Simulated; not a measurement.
# WF2: magnetic order and moments

This session on WF2 sets out to find which magnetic order is lowest, then follow the energy without spin against volume.

Program: an electronic-structure code. Level of theory: DFT PBE, scalar-relativistic, plane waves, PAW. These are calculated values, not measurements.

2 further runs of the same task are left out: 2 set aside as unsound or not needed. Runs told in other sessions of the task aren't counted.

**1. The system as given**

The structure is cubic, space group Fm-3m (No. 225). Conventional cell: a = 5.247 Å, b = 5.247 Å, c = 5.247 Å, α = 90.00°, β = 90.00°, γ = 90.00°. Around W (site symmetry m-3m) lie 8 F at 2.27 Å. F (site symmetry -43m) is surrounded by 4 W at 2.27 Å.

Structure file:

```xyz
3
Lattice="0.0000 2.6233 2.6233 2.6233 0.0000 2.6233 2.6233 2.6233 0.0000" Properties=species:S:1:pos:R:3 pbc="T T T"
W     0.0000    0.0000    0.0000
F     1.3116    1.3116    1.3116
F     3.9349    3.9349    3.9349
```

This cell was relaxed beforehand with the same method: volume 12.03 Å³/atom, gap on the mesh none (metal).

This is a hypothetical structure, made by putting the elements on a prototype's sites.

**2. Start: large parallel starting moments**

The input, input.yaml:

```yaml
crystal:
  lattice:
    - [0.0, 2.6232727562, 2.6232727562]
    - [2.6232727562, 0.0, 2.6232727562]
    - [2.6232727562, 2.6232727562, 0.0]
  atoms:
    - { symbol: W, position: [0.0, 0.0, 0.0], spin: 2.5 }
    - { symbol: F, position: [0.25, 0.25, 0.25] }
    - { symbol: F, position: [0.75, 0.75, 0.75] }
basis:
  ecutwfc: 420
kpoints:
  mp_grid: { grid: [14, 14, 14] }
hamiltonian:
  xc: pbe
scf:
  occupations: { method: gaussian, width: 0.1 }
  lower_state_search: "off"
output:
  forces: true
  stress: true
  eigenvalues: true
  populations: true
magnetization:
  spin_polarized: true
```

Launch:

```bash
$ dft run input.yaml --threads 1 --pin off --max-ram 2560MiB --backend cpu --events-out ev --progress --plain --runs-dir out
```

The log of the run (excerpt; [...] marks lines left out):

```text
Warning: RAYON_NUM_THREADS=1 ignored (pool sized by the plan → 1); use --threads N
[...]
Pseudopotentials: kind: paw
Pseudopotential: W, paw, valence charge 14, recommended cutoff 420 eV (normal), W.paw
Pseudopotential: F, paw, valence charge 7, recommended cutoff 420 eV (normal), F.paw
Functional definition: PBE
[...]
Crystal: 3 atoms, lattice volume = 36.104 Å³
Basis set: ecut = 420 eV, 725 PW (Γ), exchange–correlation on 50×50×50 points (8 copies of the dense FFT grid, shifted against one another)
Bands: 20, of which v1, the nominal top of the filled ones, is band 14 counted from 1 (13 counted from 0)
Symmetry: 48 space group operations
Space group: Fm-3m (ITA 225), of the structure as read, at distance tolerance 3.3e-5 Å
Magnetic group: BNS 225.116 (UNI 1618), of the structure as read, at distance tolerance 3.3e-5 Å
k-points: 104 of 2744
[...]
Starting moments: Σ|m| = 2.5 μB on 1 of 3 sites
[...]
SCF iter   1: F=—  HF=-11998.844875 eV  |F-HF|=—  |Δ(HF+E_count)|=         —  Δρ=1.17e-1 (↑8.24e-2 ↓1.17e-1)  dr2=1.06e1  dr2_m=9.01e-1  M=1.356 μB ∫|m|=1.469 μB  β_m=0.30  ethr=3.10e-3  ⟨swp⟩=5.3  Hψ=20346  notcnv=0
[...]
spin=Collinear: Kerker preconditioning applied to the charge; magnetization (m = ρ↑ − ρ↓) channel mixes plain (no charge-response kernel on spin).
[...]
spin-set hold released at iteration 8 (site moments contracting): the magnetisation degrees of freedom join the quasi-Newton model from the next iteration; the mixer history was flushed
[...]
WARN: the starting moments were not kept: the SCF closed with an absolute magnetisation of 2.9e-5 μB, where they sum to 2.5 μB in size (1 site). That is at most 0.1 of that sum. Measured as dr2_m measures the in/out step, that magnetisation stands 2.5e-10 eV from none, at or under the [...]
SCF converged after 51 iterations
Magnetization: -0.0000 μB (14.0000 up, 14.0000 down)
Absolute magnetization: 0.0000 μB (∫|ρ↑−ρ↓|, with the PAW one-centre terms)
Spin contamination: 0.0000 ħ² per cell (⟨S²⟩ above its minimum at these occupations)
Per-site moments (μB) at R_I (Å): [(-1.7883532307526245e-5, 0.937126099768989), (1.8652968538866926e-7, 0.9371260997689892), (1.8652968531419992e-7, 0.937126099768989)]
Free energy (F): -11996.802294 eV
[...]
E sigma→0 (E₀):  -11996.797340 eV
Entropy (-TS):   -0.009908 eV (-3.303 meV/atom)
Fermi energy:    14.324611 eV
[...]
--- Forces (eV/Å), atoms counted from 1 ---
  atom   1  W     -0.00000000     0.00000000     0.00000000
  atom   2  F     -0.00000000     0.00000000    -0.00000000
  atom   3  F     -0.00000000     0.00000000     0.00000000
[...]
--- Stress (GPa, compression-positive) ---
        0.031798       0.000000       0.000000
        0.000000       0.031798      -0.000000
        0.000000       0.000000       0.031798
  P = ⅓ Tr σ = 0.0318 GPa (0.318 kbar)
--- Band table (eV; the first three rows and the last of 208) ---
  k-point 0 ↑: bands = ["-60.7346", "-24.9935", "-24.9935", "-24.9935", "-13.7679", "-12.5470", "3.7707", "3.7707", "3.7707", "6.3608", "6.3608", "6.3608", "12.9083", "13.4665", "13.4665", "16.6978", "16.6978", "16.6978", "23.8507", "23.8507"]
[...]
--- Löwdin populations: 3 sites ---
  site symbol       q [e]    m [muB]
     0      W     13.1367    -0.0000
     1      F      7.3973     0.0000
     2      F      7.3973     0.0000
  spilling = 0.002455 (of n_electrons = 28.000000)
```

Run time: 38 s. Hardware: 1 thread of Arm Neoverse V2, shared host; peak memory 0.38 GiB.

This run gives -3998.9324 eV/atom at zero smearing, pressure 0.03 GPa and no gap on the mesh. The moments have vanished. The log warns that the starting moments were lost.

**3. Start: antiferromagnetic, doubled cell, propagation vector (0, 0, 1/2)**

The input, input.yaml:

```yaml
crystal:
  lattice:
    - [0.0, 2.6232727562, 2.6232727562]
    - [2.6232727562, 0.0, 2.6232727562]
    - [5.2465455124, 5.2465455124, 0.0]
  atoms:
    - { symbol: W, position: [1.0, 0.0, 0.0], spin: 1.0 }
    - { symbol: F, position: [0.25, 0.25, 0.125] }
    - { symbol: F, position: [0.75, 0.75, 0.375] }
    - { symbol: W, position: [1.0, 0.0, 0.5], spin: -1.0 }
    - { symbol: F, position: [0.25, 0.25, 0.625] }
    - { symbol: F, position: [0.75, 0.75, 0.875] }
basis:
  ecutwfc: 420
kpoints:
  mp_grid: { grid: [14, 14, 7] }
hamiltonian:
  xc: pbe
scf:
  occupations: { method: gaussian, width: 0.1 }
  lower_state_search: "off"
output:
  forces: true
  stress: true
  eigenvalues: true
  populations: true
magnetization:
  spin_polarized: true
```

Launch:

```bash
$ dft run input.yaml --threads 1 --pin off --max-ram 2560MiB --backend cpu --events-out ev --progress --plain --runs-dir out
```

The log of the run (excerpt; [...] marks lines left out):

```text
Warning: RAYON_NUM_THREADS=1 ignored (pool sized by the plan → 1); use --threads N
[...]
[... 4 set-up lines as earlier in the session ...]
[...]
Crystal: 6 atoms, lattice volume = 72.209 Å³
Basis set: ecut = 420 eV, 1443 PW (Γ), exchange–correlation on 50×50×100 points (8 copies of the dense FFT grid, shifted against one another)
Bands: 35, of which v1, the nominal top of the filled ones, is band 28 counted from 1 (27 counted from 0)
Symmetry: 12 space group operations
Space group: R-3m (ITA 166), of the structure as read, at distance tolerance 4.2e-5 Å
Magnetic group: BNS 166.102 (UNI 1332), of the structure as read, at distance tolerance 4.2e-5 Å
k-points: 144 of 1372
[...]
Starting moments: Σ|m| = 2 μB on 2 of 6 sites
Starting magnetic order: antiferromagnet; a translation exchanges its spin sublattices: spin-degenerate at every k-point
[...]
WARN: the starting moments were not kept: the SCF closed with an absolute magnetisation of 4.3e-5 μB, where they sum to 2 μB in size (2 sites). That is at most 0.1 of that sum. Measured as dr2_m measures the in/out step, that magnetisation stands 2.3e-10 eV from none, at or under the [...]
Free energy (F): -23993.604587 eV
[...]
E sigma→0 (E₀):  -23993.594679 eV
Entropy (-TS):   -0.019816 eV (-3.303 meV/atom)
Fermi energy:    14.324601 eV
[...]
--- Forces (eV/Å), atoms counted from 1 ---
  atom   1  W     -0.00000000    -0.00000000     0.00000000
  atom   2  F     -0.00000090    -0.00000090     0.00000090
  atom   3  F      0.00000090     0.00000090    -0.00000090
  atom   4  W      0.00000000    -0.00000000    -0.00000000
  atom   5  F     -0.00000090    -0.00000090     0.00000090
  atom   6  F      0.00000090     0.00000090    -0.00000090
[...]
--- Stress (GPa, compression-positive) ---
        0.031810      -0.000015       0.000015
       -0.000015       0.031810       0.000015
        0.000015       0.000015       0.031810
  P = ⅓ Tr σ = 0.0318 GPa (0.318 kbar)
--- Band table (eV; the first three rows and the last of 288) ---
[...]
--- Löwdin populations: 6 sites ---
  site symbol       q [e]    m [muB]
     0      W     13.1367     0.0000
     1      F      7.3973     0.0000
     2      F      7.3973    -0.0000
     3      W     13.1367    -0.0000
     4      F      7.3973    -0.0000
     5      F      7.3973     0.0000
  spilling = 0.002455 (of n_electrons = 56.000000)
```

Run time: 42 s. Hardware: 1 thread of Arm Neoverse V2, shared host; peak memory 0.63 GiB.

Result: -3998.9324 eV/atom at zero smearing, pressure 0.03 GPa and no gap on the mesh. The moments have vanished. The log warns that the starting moments were lost.

**4. Which state is lowest**

All runs keep the base geometry. A propagation vector, in units of the reciprocal vectors, doubles the cell. Energies are extrapolated to zero smearing. The moments by site are integrated in spheres around the atoms, sized by the neighbour distance.

```tsv
start	ends	energy above the lowest (meV/atom)	site moments (μB)	gap on the mesh (eV)	pressure (GPa)	CPU time
no spin	non-magnetic (imposed)	0.00	none	metal	0.0	11 s
large parallel starting moments	non-magnetic	0.00	none over 0.05	metal	0.0	38 s
antiferromagnetic, doubled cell, propagation vector (0, 0, 1/2)	non-magnetic	0.00	none over 0.05	metal	0.0	42 s
```

**5. V/V0 = 1.06, start: no spin polarisation**

The input, input.yaml:

```yaml
crystal:
  lattice:
    - [0.0, 2.6747225389, 2.6747225389]
    - [2.6747225389, 0.0, 2.6747225389]
    - [2.6747225389, 2.6747225389, 0.0]
  atoms:
    - { symbol: W, position: [0.0, 0.0, 0.0] }
    - { symbol: F, position: [0.25, 0.25, 0.25] }
    - { symbol: F, position: [0.75, 0.75, 0.75] }
basis:
  ecutwfc: 420
kpoints:
  mp_grid: { grid: [14, 14, 14] }
hamiltonian:
  xc: pbe
scf:
  occupations: { method: gaussian, width: 0.1 }
  lower_state_search: "off"
output:
  forces: true
  stress: true
  eigenvalues: true
```

Launch:

```bash
$ dft run input.yaml --threads 1 --pin off --max-ram 2560MiB --backend cpu --events-out ev --progress --plain --runs-dir out
```

The log of the run (excerpt; [...] marks lines left out):

```text
Warning: RAYON_NUM_THREADS=1 ignored (pool sized by the plan → 1); use --threads N
[...]
[... 4 set-up lines as earlier in the session ...]
[...]
Crystal: 3 atoms, lattice volume = 38.271 Å³
Basis set: ecut = 420 eV, 725 PW (Γ), exchange–correlation on 54×54×54 points (8 copies of the dense FFT grid, shifted against one another)
Bands: 18, of which v1, the nominal top of the filled ones, is band 14 counted from 1 (13 counted from 0)
[... 1 set-up line as earlier in the session ...]
Space group: Fm-3m (ITA 225), of the structure as read, at distance tolerance 3.4e-5 Å
k-points: 104 of 2744
[...]
SCF iter   1: F=—  HF=-11996.768948 eV  |F-HF|=—  |Δ(HF+E_count)|=         —  Δρ=1.67e-2  dr2=8.36e-2  ethr=1.77e-3  ⟨swp⟩=5.2  Hψ=7826  notcnv=0
[...]
SCF iter   7: F=-11996.753280 eV  HF=-11996.753280 eV  |F-HF|=2.76e-10  |Δ(HF+E_count)|=   5.49e-8  Δρ=2.41e-6  dr2=1.43e-9  ethr=1.35e-10  ⟨swp⟩=2.1  Hψ=6448  notcnv=0
[...]
SCF converged after 7 iterations
Free energy (F): -11996.753280 eV
[...]
E sigma→0 (E₀):  -11996.746879 eV
Entropy (-TS):   -0.012802 eV (-4.267 meV/atom)
Fermi energy:    13.181513 eV
[...]
--- Forces (eV/Å), atoms counted from 1 ---
  atom   1  W     -0.00000000     0.00000000     0.00000000
  atom   2  F     -0.00000000    -0.00000000    -0.00000000
  atom   3  F     -0.00000000    -0.00000000    -0.00000000
[...]
--- Stress (GPa, compression-positive) ---
       -6.893486       0.000000       0.000000
        0.000000      -6.893486      -0.000000
       -0.000000      -0.000000      -6.893486
  P = ⅓ Tr σ = -6.8935 GPa (-68.935 kbar)
--- Band table (eV; the first three rows and the last of 104) ---
  k-point 0: bands = ["-61.8677", "-26.1044", "-26.1044", "-26.1044", "-14.3383", "-13.2705", "3.2337", "3.2337", "3.2337", "5.6033", "5.6033", "5.6033", "11.7102", "12.4350", "12.4350", "15.3372", "15.3372", "15.3372"]
[...]
```

Run time: 3.8 s. Hardware: 1 thread of Arm Neoverse V2, shared host; peak memory 0.34 GiB.

Read-out: -3998.9156 eV/atom at zero smearing, pressure -6.89 GPa and no gap on the mesh.

[end of part 1 of 2]
